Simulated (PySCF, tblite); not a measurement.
# C₇H₇OP: diradical character, part 3 of 3

tblite 0.8.0 and PySCF 2.14.0. Atoms count from 0. Earlier steps stand in the parts before.

## (13) Diradical character: CASSCF and SC-NEVPT2/def2-SVP (8,8), geometry of multiplicity 1

Job settings and geometry (Å):

```
{"job": {"kind": "cas", "basis": "def2-SVP", "active": "natural", "max": 8, "thr": 0.006, "orbitals": "low"}, "charge": 0, "high_spin_multiplicity": 3}
P     -0.102474     3.018173    -0.840115
C      0.499341     1.385764    -0.457175
C     -0.391486     0.350190    -0.054331
O     -1.689129     0.694780     0.010457
C     -2.635131    -0.257020     0.410928
C      0.093834    -0.923766     0.243301
C      1.461656    -1.189209     0.145746
C      2.354429    -0.191639    -0.247051
C      1.874426     1.077887    -0.543579
H     -2.668489    -1.116456    -0.281282
H     -2.435052    -0.627576     1.431529
H     -3.609518     0.246958     0.399920
H     -0.585333    -1.719080     0.551578
H      1.827609    -2.191480     0.380820
H      3.422626    -0.405129    -0.321763
H      2.567595     1.865386    -0.851804
```

Level: CASSCF and SC-NEVPT2/def2-SVP spin states, gas phase.

Log:

```text
start orbitals: natural orbitals of the high-spin HF determinant (converged)
active space: 8 electrons in 8 orbitals, 32 closed; orbitals optimised for multiplicities 1
macro   0  E = -684.3740604657  dE =  0.000e+00  |g| = 6.878e-02
macro   1  E = -684.3756157222  dE = -1.555e-03  |g| = 2.263e-02
macro   2  E = -684.3758010400  dE = -1.853e-04  |g| = 7.283e-03
macro   3  E = -684.3758091825  dE = -8.143e-06  |g| = 2.647e-03
macro   4  E = -684.3758105353  dE = -1.353e-06  |g| = 9.903e-04
macro   5  E = -684.3758107823  dE = -2.470e-07  |g| = 5.802e-04
macro   6  E = -684.3758108878  dE = -1.055e-07  |g| = 2.546e-04
macro   7  E = -684.3758109145  dE = -2.670e-08  |g| = 1.461e-04
CASSCF converged, mean energy = -684.3758109145
2S+1 = 3  root 0  E(CAS) = -684.41483236  E(NEVPT2) = -685.52559742  occupations 1.960 1.903 1.899 1.000 1.000 0.104 0.097 0.037
2S+1 = 3  root 1  E(CAS) = -684.29049268  occupations 1.919 1.834 1.475 1.079 1.000 0.454 0.167 0.072
2S+1 = 1  root 0  E(CAS) = -684.37581091  E(NEVPT2) = -685.49033044  occupations 1.957 1.899 1.895 1.001 0.999 0.109 0.101 0.039
2S+1 = 1  root 1  E(CAS) = -684.36864506  occupations 1.961 1.907 1.906 1.180 0.824 0.095 0.093 0.035
2S+1 = 1  root 2  E(CAS) = -684.32653124  occupations 1.962 1.913 1.906 1.173 0.823 0.095 0.093 0.035
D(spin-spin) = 0.3058 cm-1, E/D = 0.007
D(spin-orbit) = 2.2528 cm-1, D(total) = 2.5587 cm-1, E/D = 0.001
```

Wall time 24 s (1 thread of Intel Xeon at 2.50GHz, shared host); peak memory 0.71 GiB.


## (14) Diradical character: LC-wPBE/def2-SVP, geometry of multiplicity 1

Settings changed since step 13:

```diff
@@ -1,2 +1,2 @@
-{"job": {"kind": "cas", "basis": "def2-SVP", "active": "natural", "max": 8, "thr": 0.006, "orbitals": "low"}, "charge": 0, "high_spin_multiplicity": 3}
+{"job": {"kind": "bs", "xc": "LC-wPBE", "basis": "def2-SVP", "rks": true, "grid": 1}, "charge": 0, "high_spin_multiplicity": 3}
 P     -0.102474     3.018173    -0.840115
```

Level: LC-wPBE/def2-SVP high-spin, broken-symmetry and restricted single points, gas phase.

Log:

```text
high-spin state, multiplicity 3
final grid: 65160 points
cycle   1  E = -686.7507602758  dE = -4.059e-02  |g| = 7.225e-02  |ddm| = 7.115e-01
cycle   2  E = -686.7554906115  dE = -4.730e-03  |g| = 4.788e-02  |ddm| = 1.530e-01
cycle   3  E = -686.7575091636  dE = -2.019e-03  |g| = 2.528e-02  |ddm| = 6.305e-02
cycle   4  E = -686.7592547331  dE = -1.746e-03  |g| = 1.801e-02  |ddm| = 6.762e-02
cycle   5  E = -686.7605866015  dE = -1.332e-03  |g| = 1.088e-02  |ddm| = 6.908e-02
cycle   6  E = -686.7616417489  dE = -1.055e-03  |g| = 4.794e-03  |ddm| = 9.968e-02
cycle   7  E = -686.7618024506  dE = -1.607e-04  |g| = 2.650e-03  |ddm| = 3.617e-02
cycle   8  E = -686.7618485598  dE = -4.611e-05  |g| = 1.331e-03  |ddm| = 2.265e-02
cycle   9  E = -686.7618562167  dE = -7.657e-06  |g| = 4.355e-04  |ddm| = 9.969e-03
cycle  10  E = -686.7618567864  dE = -5.698e-07  |g| = 2.062e-04  |ddm| = 1.963e-03
cycle  11  E = -686.7618568948  dE = -1.084e-07  |g| = 1.095e-04  |ddm| = 7.545e-04
cycle  12  E = -686.7618569369  dE = -4.206e-08  |g| = 4.710e-05  |ddm| = 4.558e-04
cycle  13  E = -686.7618569382  dE = -1.302e-09  |g| = 2.815e-05  |ddm| = 2.133e-04
converged SCF energy = -686.7618569382

broken-symmetry state, M_S = 0, start: spins of the second site flipped
final grid: 65160 points
cycle   1  E = -686.7475740882  dE = -4.651e-03  |g| = 2.269e-02  |ddm| = 1.441e-01
cycle   2  E = -686.7484052561  dE = -8.312e-04  |g| = 1.114e-02  |ddm| = 5.243e-02
cycle   3  E = -686.7488534308  dE = -4.482e-04  |g| = 6.646e-03  |ddm| = 4.240e-02
cycle   4  E = -686.7491283901  dE = -2.750e-04  |g| = 5.124e-03  |ddm| = 3.329e-02
cycle   5  E = -686.7493412906  dE = -2.129e-04  |g| = 2.951e-03  |ddm| = 4.005e-02
cycle   6  E = -686.7494127683  dE = -7.148e-05  |g| = 1.724e-03  |ddm| = 2.533e-02
cycle   7  E = -686.7494320301  dE = -1.926e-05  |g| = 6.970e-04  |ddm| = 1.547e-02
cycle   8  E = -686.7494341348  dE = -2.105e-06  |g| = 2.834e-04  |ddm| = 4.777e-03
cycle   9  E = -686.7494344830  dE = -3.482e-07  |g| = 1.521e-04  |ddm| = 1.764e-03
cycle  10  E = -686.7494345511  dE = -6.813e-08  |g| = 1.025e-04  |ddm| = 4.537e-04
cycle  11  E = -686.7494346082  dE = -5.706e-08  |g| = 8.489e-05  |ddm| = 4.184e-04
cycle  12  E = -686.7494346223  dE = -1.410e-08  |g| = 7.919e-05  |ddm| = 4.490e-04
cycle  13  E = -686.7494347125  dE = -9.024e-08  |g| = 7.619e-05  |ddm| = 4.056e-04
cycle  14  E = -686.7494347912  dE = -7.868e-08  |g| = 7.329e-05  |ddm| = 6.468e-04
cycle  15  E = -686.7494349404  dE = -1.492e-07  |g| = 6.851e-05  |ddm| = 1.304e-03
cycle  16  E = -686.7494352097  dE = -2.693e-07  |g| = 5.930e-05  |ddm| = 2.762e-03
cycle  17  E = -686.7494354855  dE = -2.758e-07  |g| = 4.675e-05  |ddm| = 3.838e-03
cycle  18  E = -686.7494357270  dE = -2.415e-07  |g| = 3.318e-05  |ddm| = 3.747e-03
cycle  19  E = -686.7494357636  dE = -3.659e-08  |g| = 2.382e-05  |ddm| = 2.093e-03
cycle  20  E = -686.7494357789  dE = -1.531e-08  |g| = 1.813e-05  |ddm| = 1.077e-03
cycle  21  E = -686.7494357964  dE = -1.750e-08  |g| = 1.230e-05  |ddm| = 7.005e-04
cycle  22  E = -686.7494358122  dE = -1.574e-08  |g| = 6.792e-06  |ddm| = 4.029e-04
cycle  23  E = -686.7494358125  dE = -3.104e-10  |g| = 3.706e-06  |ddm| = 1.881e-04
converged SCF energy = -686.7494358125

<S^2> high spin = 2.0629, broken symmetry = 1.0626
E(HS) - E(BS) = -2726.12 cm-1
J_noodleman = 2726.12 cm-1
J_unprojected = 1363.06 cm-1
J_yamaguchi = 2725.14 cm-1

restricted closed-shell singlet
final grid: 65160 points
cycle   1  E = -686.7090625680  dE = -3.316e-03  |g| = 5.420e-02  |ddm| = 3.911e-01
cycle   2  E = -686.7095982065  dE = -5.356e-04  |g| = 4.788e-02  |ddm| = 1.301e-01
cycle   3  E = -686.7101519024  dE = -5.537e-04  |g| = 9.031e-03  |ddm| = 5.915e-02
cycle   4  E = -686.7101906830  dE = -3.878e-05  |g| = 4.079e-03  |ddm| = 1.825e-02
cycle   5  E = -686.7102191233  dE = -2.844e-05  |g| = 1.843e-03  |ddm| = 2.298e-02
cycle   6  E = -686.7102225222  dE = -3.399e-06  |g| = 5.195e-04  |ddm| = 7.339e-03
cycle   7  E = -686.7102229197  dE = -3.976e-07  |g| = 2.372e-04  |ddm| = 2.467e-03
cycle   8  E = -686.7102229636  dE = -4.386e-08  |g| = 7.892e-05  |ddm| = 6.294e-04
cycle   9  E = -686.7102229776  dE = -1.401e-08  |g| = 4.995e-05  |ddm| = 3.713e-04
cycle  10  E = -686.7102229806  dE = -3.008e-09  |g| = 2.908e-05  |ddm| = 1.360e-04
converged SCF energy = -686.7102229806
```

Wall time 3.6 min (1 thread of Intel Xeon at 2.50GHz, shared host); peak memory 0.86 GiB.

In short:

```
                                                                           quantity          value
                                                                      J (Yamaguchi)      2725 cm⁻¹
                                                      low less high spin, projected  16.1 kcal/mol
closed shell less high spin (no spin gap: the broken-symmetry state lies far lower)  32.4 kcal/mol
```

## (15) Diradical character: CASSCF and SC-NEVPT2/def2-SVP (8,8), geometry of multiplicity 1

Settings changed since step 14:

```diff
@@ -1,2 +1,2 @@
-{"job": {"kind": "bs", "xc": "LC-wPBE", "basis": "def2-SVP", "rks": true, "grid": 1}, "charge": 0, "high_spin_multiplicity": 3}
+{"job": {"kind": "cas", "basis": "def2-SVP", "active": "natural", "max": 8, "xc": "HF"}, "charge": 0, "high_spin_multiplicity": 3}
 P     -0.102474     3.018173    -0.840115
```

Level: CASSCF and SC-NEVPT2/def2-SVP spin states, gas phase.

Log:

```text
start orbitals: natural orbitals of the high-spin HF determinant (converged)
active space: 8 electrons in 8 orbitals, 32 closed; orbitals optimised for multiplicities 3 1
macro   0  E = -684.3939555840  dE =  0.000e+00  |g| = 5.741e-02
macro   1  E = -684.3952911330  dE = -1.336e-03  |g| = 2.125e-02
macro   2  E = -684.3954793918  dE = -1.883e-04  |g| = 6.483e-03
macro   3  E = -684.3954855585  dE = -6.167e-06  |g| = 2.239e-03
macro   4  E = -684.3954865331  dE = -9.745e-07  |g| = 7.360e-04
macro   5  E = -684.3954866674  dE = -1.344e-07  |g| = 4.045e-04
macro   6  E = -684.3954867133  dE = -4.582e-08  |g| = 1.854e-04
CASSCF converged, mean energy = -684.3954867133
2S+1 = 3  root 0  E(CAS) = -684.41532913  E(NEVPT2) = -685.52544476  occupations 1.960 1.903 1.900 1.000 1.000 0.104 0.097 0.037
2S+1 = 3  root 1  E(CAS) = -684.28958918  occupations 1.919 1.829 1.476 1.073 1.000 0.458 0.172 0.073
2S+1 = 1  root 0  E(CAS) = -684.37564430  E(NEVPT2) = -685.49012842  occupations 1.958 1.900 1.895 1.001 0.999 0.109 0.100 0.039
2S+1 = 1  root 1  E(CAS) = -684.36888499  occupations 1.961 1.907 1.906 1.158 0.845 0.095 0.093 0.035
2S+1 = 1  root 2  E(CAS) = -684.32642380  occupations 1.962 1.912 1.906 1.152 0.845 0.095 0.093 0.035
D(spin-spin) = 0.3123 cm-1, E/D = 0.007
D(spin-orbit) = 2.2943 cm-1, D(total) = 2.6065 cm-1, E/D = 0.001
```

Run time: 40 s. Hardware: 1 thread of Intel Xeon at 2.50GHz, shared host; peak memory 0.77 GiB.

Key values:

```
                   quantity          value
                 J (CASSCF)      4355 cm⁻¹
                 J (NEVPT2)      3876 cm⁻¹
low less high spin (NEVPT2)  22.2 kcal/mol
         diradical index y0           1.00
               zero-field D     2.607 cm⁻¹
```

## (16) Diradical character: CASSCF and SC-NEVPT2/def2-SV(P) (6,6), geometry of multiplicity 1

Settings changed since step 15:

```diff
@@ -1,2 +1,2 @@
-{"job": {"kind": "cas", "basis": "def2-SVP", "active": "natural", "max": 8, "xc": "HF"}, "charge": 0, "high_spin_multiplicity": 3}
+{"job": {"kind": "cas", "basis": "def2-SV(P)", "active": "natural", "max": 8, "thr": 0.006, "orbitals": "average", "xc": "BHandHLYP", "x2c": false}, "charge": 0, "high_spin_multiplicity": 3}
 P     -0.102474     3.018173    -0.840115
```

Level: CASSCF and SC-NEVPT2/def2-SV(P) spin states, gas phase.

Log:

```text
start orbitals: natural orbitals of the high-spin BHandHLYP determinant (converged)
active space: 6 electrons in 6 orbitals, 33 closed; orbitals optimised for multiplicities 3 1
macro   0  E = -684.3243308066  dE =  0.000e+00  |g| = 5.803e-01
macro   1  E = -684.3403925653  dE = -1.606e-02  |g| = 1.036e-01
macro   2  E = -684.3413959990  dE = -1.003e-03  |g| = 3.633e-02
macro   3  E = -684.3415261231  dE = -1.301e-04  |g| = 1.177e-02
macro   4  E = -684.3416780997  dE = -1.520e-04  |g| = 2.101e-02
macro   5  E = -684.3420996893  dE = -4.216e-04  |g| = 7.900e-02
macro   6  E = -684.3422981485  dE = -1.985e-04  |g| = 1.026e-01
macro   7  E = -684.3429652792  dE = -6.671e-04  |g| = 5.643e-02
macro   8  E = -684.3433616960  dE = -3.964e-04  |g| = 1.332e-02
macro   9  E = -684.3434259535  dE = -6.426e-05  |g| = 1.340e-02
macro  10  E = -684.3435213375  dE = -9.538e-05  |g| = 1.109e-02
macro  11  E = -684.3437180307  dE = -1.967e-04  |g| = 2.070e-02
macro  12  E = -684.3437743086  dE = -5.628e-05  |g| = 1.340e-02
macro  13  E = -684.3438077871  dE = -3.348e-05  |g| = 3.127e-03
macro  14  E = -684.3438097632  dE = -1.976e-06  |g| = 1.772e-03
macro  15  E = -684.3438104254  dE = -6.622e-07  |g| = 7.105e-04
macro  16  E = -684.3438106951  dE = -2.697e-07  |g| = 4.289e-04
macro  17  E = -684.3438107884  dE = -9.331e-08  |g| = 3.723e-04
macro  18  E = -684.3438108558  dE = -6.735e-08  |g| = 2.396e-04
CASSCF converged, mean energy = -684.3438108558
2S+1 = 3  root 0  E(CAS) = -684.36406915  E(NEVPT2) = -685.45736168  occupations 1.937 1.928 1.000 0.999 0.074 0.062
2S+1 = 3  root 1  E(CAS) = -684.22403159  E(NEVPT2) = -685.33113222  occupations 1.878 1.513 1.054 1.000 0.436 0.118
2S+1 = 1  root 0  E(CAS) = -684.32355257  E(NEVPT2) = -685.42216548  occupations 1.935 1.922 1.001 0.999 0.080 0.064
2S+1 = 1  root 1  E(CAS) = -684.31829851  E(NEVPT2) = -685.41758540  occupations 1.939 1.934 1.179 0.822 0.066 0.060
2S+1 = 1  root 2  E(CAS) = -684.27560921  E(NEVPT2) = -685.37815008  occupations 1.941 1.935 1.174 0.823 0.067 0.060
D(spin-spin) = 0.3145 cm-1, E/D = 0.006
D(spin-orbit) = 2.6064 cm-1, D(total) = 2.9209 cm-1, E/D = 0.001
```

Run time: 78 s. Hardware: 1 thread of Intel Xeon at 2.50GHz, shared host; peak memory 0.77 GiB.

In short:

```
                   quantity          value
                 J (CASSCF)      4446 cm⁻¹
                 J (NEVPT2)      3862 cm⁻¹
low less high spin (NEVPT2)  22.1 kcal/mol
         diradical index y0           1.00
               zero-field D     2.921 cm⁻¹
```

## (17) Spin gaps side by side

J for H = −2J S1·S2; the gap is low spin less high spin (projected; unprojected where the broken-symmetry state collapsed; or NEVPT2):

```
step                                  level                    geometry  J (cm⁻¹)  gap (kcal/mol)     time
   5    CASSCF and SC-NEVPT2/def2-SVP (2,2)  geometry of multiplicity 3      4206            24.1     43 s
   6    CASSCF and SC-NEVPT2/def2-SVP (8,8)  geometry of multiplicity 3      3921            22.4     25 s
   8                       LC-wPBE/def2-SVP  geometry of multiplicity 3      2745            16.2  3.6 min
   9    CASSCF and SC-NEVPT2/def2-SVP (8,8)  geometry of multiplicity 3      3921            22.4     39 s
  10  CASSCF and SC-NEVPT2/def2-SV(P) (6,6)  geometry of multiplicity 3      3910            22.4     81 s
  11    CASSCF and SC-NEVPT2/def2-SVP (2,2)  geometry of multiplicity 1      4175            23.9     42 s
  12    CASSCF and SC-NEVPT2/def2-SVP (8,8)  geometry of multiplicity 1      3876            22.2     24 s
  14                       LC-wPBE/def2-SVP  geometry of multiplicity 1      2725            16.1  3.6 min
  15    CASSCF and SC-NEVPT2/def2-SVP (8,8)  geometry of multiplicity 1      3876            22.2     40 s
  16  CASSCF and SC-NEVPT2/def2-SV(P) (6,6)  geometry of multiplicity 1      3862            22.1     78 s
```

CASSCF times leave out a start SCF that an earlier step had already made.

## (18) Results

This closing draws on all 3 parts.

| quantity | value |
| --- | --- |
| J (CASSCF) (step 5, CASSCF and SC-NEVPT2/def2-SVP (2,2), geometry of multiplicity 3) | 4673 cm⁻¹ |
| J (NEVPT2) (step 5, CASSCF and SC-NEVPT2/def2-SVP (2,2), geometry of multiplicity 3) | 4206 cm⁻¹ |
| low less high spin (NEVPT2) (step 5, CASSCF and SC-NEVPT2/def2-SVP (2,2), geometry of multiplicity 3) | 24.1 kcal/mol |
| diradical index y0 (step 5, CASSCF and SC-NEVPT2/def2-SVP (2,2), geometry of multiplicity 3) | 1.00 |
| J (geometry of multiplicity 3) | 2745 (LC-wPBE/def2-SVP) to 4206 cm⁻¹ (CASSCF and SC-NEVPT2/def2-SVP (2,2)) |
| J (geometry of multiplicity 1) | 2725 (LC-wPBE/def2-SVP) to 4175 cm⁻¹ (CASSCF and SC-NEVPT2/def2-SVP (2,2)) |
| relaxed multiplicity 1 less 3 (PBE0-D3(BJ)/def2-SVP, unprojected, ⟨S²⟩ 1.02 and 2.02) | 7.5 kcal/mol |

What this shows: The levels (geometry of multiplicity 3) with a meaningful J put the high-spin state lower (ferromagnetic coupling), from 2745 to 4206 cm⁻¹. The levels (geometry of multiplicity 1) with a meaningful J put the high-spin state lower (ferromagnetic coupling), from 2725 to 4175 cm⁻¹.
